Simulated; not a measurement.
# SiGeH7 radical: a reaction over two bond lengths

The runs use an electronic-structure code; UKS PBE0-D4/def2-SVP.

### Step 1. Reference: SiGeH₇ radical by itself

input.yaml

```yaml
crystal:
  periodic: [false, false, false]
  atoms:
    - { symbol: H, position_ang: [-0.02175, -0.040811, 0.064598] }
    - { symbol: Ge, position_ang: [-0.308039, 1.577382, -1.064549] }
    - { symbol: Si, position_ang: [0.298713, -1.580489, 1.076218] }
    - { symbol: H, position_ang: [-0.776391, 1.126394, -2.478654] }
    - { symbol: H, position_ang: [-1.391271, 2.484137, -0.408118] }
    - { symbol: H, position_ang: [1.03942, 2.349859, -1.171368] }
    - { symbol: H, position_ang: [1.458692, -2.301034, 0.442606] }
    - { symbol: H, position_ang: [0.634715, -1.173657, 2.484839] }
    - { symbol: H, position_ang: [-0.933988, -2.441982, 1.054427] }
magnetization:
  spin_polarized: true
  initial_magnetization: 1
basis:
  gaussian: { orbitals: def2-SVP }
hamiltonian:
  xc: pbe0
  dispersion: d4
output:
  forces: true
relax:
  f_tol: 0.02
  max_steps: 120
  constraints: [{ distance: [0, 2] }, { distance: [0, 1] }]
  escape_saddle: false
```

The run is started by

```
$ dft run input.yaml --threads 1 --pin off --max-ram 2560MiB --backend cpu --events-out ev --progress --plain --runs-dir out
```

What time and memory should one allow on 1 thread of Intel Xeon Platinum 8488C (Sapphire Rapids), shared host?

About 17 s, with a peak of 0.25 GiB.
